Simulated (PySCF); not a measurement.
# Sb2 at other levels of theory

Aim: see what other levels and later steps give for Sb2.

Method: each script names its method and basis; program: PySCF 2.14.0.

1 further run of the same task is left out (it didn't finish).

### 1 Where the work starts

Sb2: 2 atoms, charge 0, spin multiplicity 1.

Bond lengths: Sb1–Sb2 2.730 Å.

### 2 The run that the others are compared with

Input file input.py:

```python
from pyscf import gto, scf

mol = gto.M(
    atom='Sb 0 0 0; Sb 0 0 2.73',
    basis='sbkjc',
    ecp={'Sb': 'sbkjc'},
    charge=0,
    spin=0,
    verbose=4,
)
mf = scf.RHF(mol)
mf.kernel()
mf.mulliken_pop()
mf.dip_moment()
print('orbital energies (hartree):', mf.mo_energy[..., max(0, mol.nelec[1]-3):mol.nelec[0]+3].round(4))
```

Command:

```console
> OMP_NUM_THREADS=1 python input.py
```

The log of the run (excerpt; [...] marks lines left out):

```text
[lines on the frontier levels of each cycle are left out]
PySCF version 2.14.0

[INPUT] verbose = 4
[INPUT] num. atoms = 2
[INPUT] num. electrons = 10
[INPUT] charge = 0
[INPUT] spin (= nelec alpha-beta = 2S) = 0
[INPUT] symmetry False subgroup None
[INPUT] Mole.unit = angstrom
[INPUT] Symbol           X                Y                Z      unit          X                Y                Z       unit  Magmom
[INPUT]  1 Sb     0.000000000000   0.000000000000   0.000000000000 AA    0.000000000000   0.000000000000   0.000000000000 Bohr   0.0
[INPUT]  2 Sb     0.000000000000   0.000000000000   2.730000000000 AA    0.000000000000   0.000000000000   5.158952320063 Bohr   0.0

nuclear repulsion = 4.84594515494506
number of shells = 8
number of NR pGTOs = 40
number of NR cGTOs = 16
basis = sbkjc
ecp = {'Sb': 'sbkjc'}

******** <class 'pyscf.scf.hf.RHF'> ********
method = RHF
initial guess = minao
damping factor = 0
level_shift factor = 0
DIIS = <class 'pyscf.scf.diis.CDIIS'>
diis_start_cycle = 1
diis_space = 8
diis_damp = 0
SCF conv_tol = 1e-09
SCF conv_tol_grad = None
SCF max_cycles = 50
direct_scf = True
direct_scf_tol = 1e-13
Set gradient conv threshold to 3.16228e-05
Initial guess from minao.
init E= -9.95640836747375
cycle= 1 E= -10.5349051986215  delta_E= -0.578  |g|= 0.0538  |ddm|=  2.3
cycle= 2 E= -10.5374986947253  delta_E= -0.00259  |g|= 0.0118  |ddm|= 0.199
cycle= 3 E= -10.5376302950408  delta_E= -0.000132  |g|= 0.00206  |ddm|= 0.0461
cycle= 4 E= -10.5376352135051  delta_E= -4.92e-06  |g|= 0.000283  |ddm|= 0.00973
cycle= 5 E= -10.5376353036261  delta_E= -9.01e-08  |g|= 2.35e-05  |ddm|= 0.00147
cycle= 6 E= -10.5376353042558  delta_E= -6.3e-10  |g|= 8.79e-07  |ddm|= 0.000146
Extra cycle  E= -10.5376353042563  delta_E= -4.8e-13  |g|= 1.66e-07  |ddm|= 2.33e-06
converged SCF energy = -10.5376353042563
 ** Mulliken pop  **
pop of  0 Sb 5s           1.66397
pop of  0 Sb 6s           0.31073
pop of  0 Sb 5px          0.68961
pop of  0 Sb 5py          0.68961
pop of  0 Sb 5pz          0.94589
pop of  0 Sb 6px          0.31039
pop of  0 Sb 6py          0.31039
pop of  0 Sb 6pz          0.07941
pop of  1 Sb 5s           1.66397
pop of  1 Sb 6s           0.31073
pop of  1 Sb 5px          0.68961
pop of  1 Sb 5py          0.68961
pop of  1 Sb 5pz          0.94589
pop of  1 Sb 6px          0.31039
pop of  1 Sb 6py          0.31039
pop of  1 Sb 6pz          0.07941
 ** Mulliken atomic charges  **
charge of    0Sb =      0.00000
charge of    1Sb =     -0.00000
Dipole moment(X, Y, Z, Debye):  0.00000, -0.00000, -0.00000
orbital energies (hartree): [-0.3339 -0.2883 -0.2883 -0.0426 -0.0426  0.0595]
```

It took 0.98 s on 1 thread of Arm Neoverse N1, shared host; peak memory 0.11 GiB.

It gives: E(SCF) = -10.537635 Eh, 6 cycles, μ = 0.00 D.

The bond length is a typed value, not an optimised one.

### 3 MP2

Edit 1 changes step after the SCF: analyze → mp2.

Changes to input.py since step 2:

```diff
@@ -1,2 +1,2 @@
-from pyscf import gto, scf
+from pyscf import gto, scf, mp
 
@@ -12,3 +12,3 @@
 mf.kernel()
-mf.mulliken_pop()
+mp.MP2(mf).kernel()
 mf.dip_moment()
```

Command:

```console
> OMP_NUM_THREADS=1 python input.py
```

The log of the run (excerpt; [...] marks lines left out):

```text
[lines on the frontier levels of each cycle are left out]
PySCF version 2.14.0

[INPUT] verbose = 4
[INPUT] num. atoms = 2
[INPUT] num. electrons = 10
[INPUT] charge = 0
[INPUT] spin (= nelec alpha-beta = 2S) = 0
[INPUT] symmetry False subgroup None
[INPUT] Mole.unit = angstrom
[INPUT] Symbol           X                Y                Z      unit          X                Y                Z       unit  Magmom
[INPUT]  1 Sb     0.000000000000   0.000000000000   0.000000000000 AA    0.000000000000   0.000000000000   0.000000000000 Bohr   0.0
[INPUT]  2 Sb     0.000000000000   0.000000000000   2.730000000000 AA    0.000000000000   0.000000000000   5.158952320063 Bohr   0.0

nuclear repulsion = 4.84594515494506
number of shells = 8
number of NR pGTOs = 40
number of NR cGTOs = 16
basis = sbkjc
ecp = {'Sb': 'sbkjc'}

******** <class 'pyscf.scf.hf.RHF'> ********
method = RHF
initial guess = minao
damping factor = 0
level_shift factor = 0
DIIS = <class 'pyscf.scf.diis.CDIIS'>
diis_start_cycle = 1
diis_space = 8
diis_damp = 0
SCF conv_tol = 1e-09
SCF conv_tol_grad = None
SCF max_cycles = 50
direct_scf = True
direct_scf_tol = 1e-13
Set gradient conv threshold to 3.16228e-05
Initial guess from minao.
init E= -9.95640836747375
cycle= 1 E= -10.5349051986215  delta_E= -0.578  |g|= 0.0538  |ddm|=  2.3
cycle= 2 E= -10.5374986947253  delta_E= -0.00259  |g|= 0.0118  |ddm|= 0.199
cycle= 3 E= -10.5376302950408  delta_E= -0.000132  |g|= 0.00206  |ddm|= 0.0461
cycle= 4 E= -10.5376352135051  delta_E= -4.92e-06  |g|= 0.000283  |ddm|= 0.00973
cycle= 5 E= -10.5376353036261  delta_E= -9.01e-08  |g|= 2.35e-05  |ddm|= 0.00147
cycle= 6 E= -10.5376353042558  delta_E= -6.3e-10  |g|= 8.79e-07  |ddm|= 0.000146
Extra cycle  E= -10.5376353042563  delta_E= -4.8e-13  |g|= 1.66e-07  |ddm|= 2.33e-06
converged SCF energy = -10.5376353042563

******** <class 'pyscf.mp.mp2.RMP2'> ********
nocc = 5, nmo = 16
E(RMP2) = -10.6691565779538  E_corr = -0.131521273697495
E(SCS-RMP2) = -10.6655960258178  E_corr = -0.127960721561423
E_corr(same-spin) = -0.0344593925487359
E_corr(oppo-spin) = -0.0970618811487593
Dipole moment(X, Y, Z, Debye):  0.00000, -0.00000, -0.00000
orbital energies (hartree): [-0.3339 -0.2883 -0.2883 -0.0426 -0.0426  0.0595]
```

Wall time 1.1 s (1 thread of Arm Neoverse N1, shared host).

Result: E(SCF) = -10.537635 Eh (no change), 6 cycles, E(MP2) − E(SCF) = -0.13152 Eh, μ = 0.00 D (of the SCF density).

### 4 CASSCF

Edit 2 changes step after the SCF: analyze → casscf; active space: none → 10 electrons in 8 orbitals.

Changes to input.py since step 2:

```diff
@@ -1,2 +1,2 @@
-from pyscf import gto, scf
+from pyscf import gto, scf, mcscf
 
@@ -12,3 +12,5 @@
 mf.kernel()
-mf.mulliken_pop()
+mc = mcscf.CASSCF(mf, 8, 10)
+mc.kernel()
+mc.analyze()
 mf.dip_moment()
```

Command:

```console
> OMP_NUM_THREADS=1 python input.py
```

The log of the run:

```text
PySCF version 2.14.0

[INPUT] verbose = 4
[INPUT] num. atoms = 2
[INPUT] num. electrons = 10
[INPUT] charge = 0
[INPUT] spin (= nelec alpha-beta = 2S) = 0
[INPUT] symmetry False subgroup None
[INPUT] Mole.unit = angstrom
[INPUT] Symbol           X                Y                Z      unit          X                Y                Z       unit  Magmom
[INPUT]  1 Sb     0.000000000000   0.000000000000   0.000000000000 AA    0.000000000000   0.000000000000   0.000000000000 Bohr   0.0
[INPUT]  2 Sb     0.000000000000   0.000000000000   2.730000000000 AA    0.000000000000   0.000000000000   5.158952320063 Bohr   0.0

nuclear repulsion = 4.84594515494506
number of shells = 8
number of NR pGTOs = 40
number of NR cGTOs = 16
basis = sbkjc
ecp = {'Sb': 'sbkjc'}

******** <class 'pyscf.scf.hf.RHF'> ********
method = RHF
initial guess = minao
damping factor = 0
level_shift factor = 0
DIIS = <class 'pyscf.scf.diis.CDIIS'>
diis_start_cycle = 1
diis_space = 8
diis_damp = 0
SCF conv_tol = 1e-09
SCF conv_tol_grad = None
SCF max_cycles = 50
direct_scf = True
direct_scf_tol = 1e-13
Set gradient conv threshold to 3.16228e-05
Initial guess from minao.
init E= -9.95640836747375
  HOMO = -0.137223462601141  LUMO = -0.0409274121574737  gap/eV = 2.62035
cycle= 1 E= -10.5349051986215  delta_E= -0.578  |g|= 0.0538  |ddm|=  2.3
  HOMO = -0.294611050887336  LUMO = -0.0488516154333491  gap/eV = 6.68745
cycle= 2 E= -10.5374986947253  delta_E= -0.00259  |g|= 0.0118  |ddm|= 0.199
  HOMO = -0.287483868331566  LUMO = -0.0420055729727104  gap/eV = 6.67980
cycle= 3 E= -10.5376302950408  delta_E= -0.000132  |g|= 0.00206  |ddm|= 0.0461
  HOMO = -0.288301471743052  LUMO = -0.0426359585761045  gap/eV = 6.68490
cycle= 4 E= -10.5376352135051  delta_E= -4.92e-06  |g|= 0.000283  |ddm|= 0.00973
  HOMO = -0.288281595153417  LUMO = -0.0426234467927396  gap/eV = 6.68470
cycle= 5 E= -10.5376353036261  delta_E= -9.01e-08  |g|= 2.35e-05  |ddm|= 0.00147
  HOMO = -0.288279412311547  LUMO = -0.0426240710066511  gap/eV = 6.68462
cycle= 6 E= -10.5376353042558  delta_E= -6.3e-10  |g|= 8.79e-07  |ddm|= 0.000146
  HOMO = -0.288279349891726  LUMO = -0.0426239171326168  gap/eV = 6.68462
Extra cycle  E= -10.5376353042563  delta_E= -4.8e-13  |g|= 1.66e-07  |ddm|= 2.33e-06
converged SCF energy = -10.5376353042563

******** <class 'pyscf.mcscf.mc1step.CASSCF'> ********
CAS (5e+5e, 8o), ncore = 0, nvir = 8
max_cycle_macro = 50
max_cycle_micro = 4
conv_tol = 1e-07
conv_tol_grad = None
orbital rotation max_stepsize = 0.02
orbital rotation threshold for CI restart = 0.01
augmented hessian ah_max_cycle = 30
augmented hessian ah_conv_tol = 1e-12
augmented hessian ah_linear dependence = 1e-14
augmented hessian ah_level shift = 1e-08
augmented hessian ah_start_tol = 2.5
augmented hessian ah_start_cycle = 3
augmented hessian ah_grad_trust_region = 3
kf_trust_region = 3
kf_interval = 4
ci_response_space = 4
ci_grad_trust_region = 3
with_dep4 0
natorb = False
canonicalization = True
sorting_mo_energy = False
ao2mo_level = 2
internal_rotation = False
******** <class 'pyscf.fci.direct_spin1.FCISolver'> ********
max. cycles = 50
conv_tol = 1e-08
davidson only = False
linear dependence = 1e-12
level shift = 0.001
max iter space = 12
nroots = 1
pspace_size = 400
spin = None
CASCI E = -10.6294201741276  S^2 = 0.0000000
Set conv_tol_grad to 0.000316228
macro iter   1 ( 21 JK    4 micro), CASSCF E = -10.6502227045934  dE = -2.08025305e-02  S^2 = 0.0000002
               |grad[o]|=0.0505  |grad[c]|=0.0188  |ddm|=0.0524  |maxRot[o]|=0.315
macro iter   2 ( 17 JK    4 micro), CASSCF E = -10.6557775399943  dE = -5.55483540e-03  S^2 = 0.0000002
               |grad[o]|=0.0263  |grad[c]|=0.00609  |ddm|=0.0166  |maxRot[o]|=0.225
macro iter   3 (  3 JK    1 micro), CASSCF E = -10.6557778022446  dE = -2.62250353e-07  S^2 = 0.0000001
               |grad[o]|=0.000432  |grad[c]|=7.37e-05  |ddm|=    0  |maxRot[o]|=0.000624
macro iter   4 (  1 JK    1 micro), CASSCF E = -10.6557778054804  dE = -3.23576543e-09  S^2 = 0.0000001
               |grad[o]|=1.21e-05  |grad[c]|=6.2e-05  |ddm|=    0  |maxRot[o]|=    0
1-step CASSCF converged in   4 macro ( 42 JK  10 micro) steps
CASSCF canonicalization
Density matrix diagonal elements [1.99293423 1.98709982 1.93553189 1.77474546 1.77474546 0.23165184
 0.23165184 0.07163945]
CASSCF energy = -10.6557778054804
CASCI E = -10.6557778054804  E(CI) = -15.5017229604254  S^2 = 0.0000001
Natural occ [1.99531564 1.98795452 1.93315048 1.77474546 1.77474546 0.23165184
 0.23165184 0.07078475]
Natural orbital (expansion on meta-Lowdin AOs) in CAS space
               #1        #2        #3        #4        #5
0 Sb 5s          0.70079   0.67842   0.06640  -0.00000   0.00000
0 Sb 6s          0.05718   0.05170   0.05949  -0.00000   0.00000
0 Sb 5px        -0.00000  -0.00000  -0.00000   0.02603   0.69133
0 Sb 5py         0.00000   0.00000   0.00000   0.69133  -0.02603
0 Sb 5pz         0.07290  -0.18960  -0.69902  -0.00000  -0.00000
0 Sb 6px         0.00000  -0.00000  -0.00000   0.00550   0.14616
0 Sb 6py        -0.00000   0.00000  -0.00000   0.14616  -0.00550
0 Sb 6pz        -0.01748  -0.03362  -0.05855  -0.00000  -0.00000
1 Sb 5s          0.70079  -0.67842   0.06640   0.00000  -0.00000
1 Sb 6s          0.05718  -0.05170   0.05949   0.00000  -0.00000
1 Sb 5px         0.00000  -0.00000   0.00000   0.02603   0.69133
1 Sb 5py         0.00000   0.00000  -0.00000   0.69133  -0.02603
1 Sb 5pz        -0.07290  -0.18960   0.69902   0.00000  -0.00000
1 Sb 6px        -0.00000  -0.00000  -0.00000   0.00550   0.14616
1 Sb 6py         0.00000   0.00000  -0.00000   0.14616  -0.00550
1 Sb 6pz         0.01748  -0.03362   0.05855  -0.00000  -0.00000
               #6        #7        #8
0 Sb 5s         -0.00000  -0.00000   0.18755
0 Sb 6s          0.00000  -0.00000   0.05132
0 Sb 5px         0.69095   0.13180   0.00000
0 Sb 5py        -0.13180   0.69095   0.00000
0 Sb 5pz        -0.00000  -0.00000   0.67898
0 Sb 6px         0.07090   0.01352  -0.00000
0 Sb 6py        -0.01352   0.07090   0.00000
0 Sb 6pz        -0.00000  -0.00000   0.03433
1 Sb 5s          0.00000   0.00000  -0.18755
1 Sb 6s          0.00000   0.00000  -0.05132
1 Sb 5px        -0.69095  -0.13180  -0.00000
1 Sb 5py         0.13180  -0.69095  -0.00000
1 Sb 5pz         0.00000  -0.00000   0.67898
1 Sb 6px        -0.07090  -0.01352  -0.00000
1 Sb 6py         0.01352  -0.07090  -0.00000
1 Sb 6pz        -0.00000  -0.00000   0.03433
<mo_coeff-mcscf|mo_coeff-hf>  1      1        0.99999926
<mo_coeff-mcscf|mo_coeff-hf>  2      2        0.99999871
<mo_coeff-mcscf|mo_coeff-hf>  3      3        0.99999281
<mo_coeff-mcscf|mo_coeff-hf>  4      4        0.99947778
<mo_coeff-mcscf|mo_coeff-hf>  5      5        0.99947778
<mo_coeff-mcscf|mo_coeff-hf>  6      6        0.97676816
<mo_coeff-mcscf|mo_coeff-hf>  7      7        0.97676816
<mo_coeff-mcscf|mo_coeff-hf>  8      8        0.85337093
<mo_coeff-mcscf|mo_coeff-hf>  8      14      -0.52095431
<mo_coeff-mcscf|mo_coeff-hf>  9      8        0.52107500
<mo_coeff-mcscf|mo_coeff-hf>  9      14       0.85350852
<mo_coeff-mcscf|mo_coeff-hf>  10     9        0.99999241
<mo_coeff-mcscf|mo_coeff-hf>  11     10       0.99896610
<mo_coeff-mcscf|mo_coeff-hf>  12     11       0.99896610
<mo_coeff-mcscf|mo_coeff-hf>  13     12       0.81015771
<mo_coeff-mcscf|mo_coeff-hf>  13     13       0.54563772
<mo_coeff-mcscf|mo_coeff-hf>  14     12      -0.54563772
<mo_coeff-mcscf|mo_coeff-hf>  14     13       0.81015771
<mo_coeff-mcscf|mo_coeff-hf>  15     15       0.99999956
<mo_coeff-mcscf|mo_coeff-hf>  16     16       0.99981571
** Largest CI components **
  [alpha occ-orbitals] [beta occ-orbitals]            CI coefficient
  [0 1 2 3 4]          [0 1 2 3 4]                     0.871467916146
  [0 1 2 3 5]          [0 1 2 3 5]                    -0.190207210107
  [0 1 2 4 6]          [0 1 2 4 6]                    -0.190207210107
  [0 1 2 5 6]          [0 1 2 5 6]                     0.105821074610
 ** Mulliken pop on meta-lowdin orthogonal AOs  **
 ** Mulliken pop  **
pop of  0 Sb 5s           1.90589
pop of  0 Sb 6s           0.01887
pop of  0 Sb 5px          0.96403
pop of  0 Sb 5py          0.96403
pop of  0 Sb 5pz          1.05928
pop of  0 Sb 6px          0.03917
pop of  0 Sb 6py          0.03917
pop of  0 Sb 6pz          0.00957
pop of  1 Sb 5s           1.90589
pop of  1 Sb 6s           0.01887
pop of  1 Sb 5px          0.96403
pop of  1 Sb 5py          0.96403
pop of  1 Sb 5pz          1.05928
pop of  1 Sb 6px          0.03917
pop of  1 Sb 6py          0.03917
pop of  1 Sb 6pz          0.00957
 ** Mulliken atomic charges  **
charge of    0Sb =     -0.00000
charge of    1Sb =      0.00000
Mulliken spin population analysis on meta-Lowdin AOs:
 ** Mulliken pop on meta-lowdin orthogonal AOs  **
 ** Mulliken pop  **
pop of  0 Sb 5s          -0.00000
pop of  0 Sb 6s          -0.00000
pop of  0 Sb 5px          0.00000
pop of  0 Sb 5py         -0.00000
pop of  0 Sb 5pz         -0.00000
pop of  0 Sb 6px          0.00000
pop of  0 Sb 6py         -0.00000
pop of  0 Sb 6pz         -0.00000
pop of  1 Sb 5s          -0.00000
pop of  1 Sb 6s          -0.00000
pop of  1 Sb 5px          0.00000
pop of  1 Sb 5py         -0.00000
pop of  1 Sb 5pz         -0.00000
pop of  1 Sb 6px          0.00000
pop of  1 Sb 6py         -0.00000
pop of  1 Sb 6pz         -0.00000
 ** Mulliken atomic charges  **
charge of    0Sb =      5.00000
charge of    1Sb =      5.00000
spop of 0 Sb 5s        -0.00000
spop of 0 Sb 6s        -0.00000
spop of 0 Sb 5px        0.00000
spop of 0 Sb 5py       -0.00000
spop of 0 Sb 5pz       -0.00000
spop of 0 Sb 6px        0.00000
spop of 0 Sb 6py       -0.00000
spop of 0 Sb 6pz       -0.00000
spop of 1 Sb 5s        -0.00000
spop of 1 Sb 6s        -0.00000
spop of 1 Sb 5px        0.00000
spop of 1 Sb 5py       -0.00000
spop of 1 Sb 5pz       -0.00000
spop of 1 Sb 6px        0.00000
spop of 1 Sb 6py       -0.00000
spop of 1 Sb 6pz       -0.00000
Mulliken atomic spins:
spin of  0Sb =      0.00000
spin of  1Sb =      0.00000
Dipole moment(X, Y, Z, Debye):  0.00000, -0.00000, -0.00000
orbital energies (hartree): [-0.3339 -0.2883 -0.2883 -0.0426 -0.0426  0.0595]
```

It took 2.1 s on 1 thread of Arm Neoverse N1, shared host.

This run: E(SCF) = -10.537635 Eh (no change), 6 cycles, E(CAS) − E(SCF) = -0.11814 Eh, μ = 0.00 D (of the SCF density).

Natural occupations of the active orbitals: 2.00, 1.99, 1.93, 1.77, 1.77, 0.23, 0.23, 0.07. 4 lie more than 0.1 from a whole number, so several configurations matter.

(Continued in part 2 of 2.)
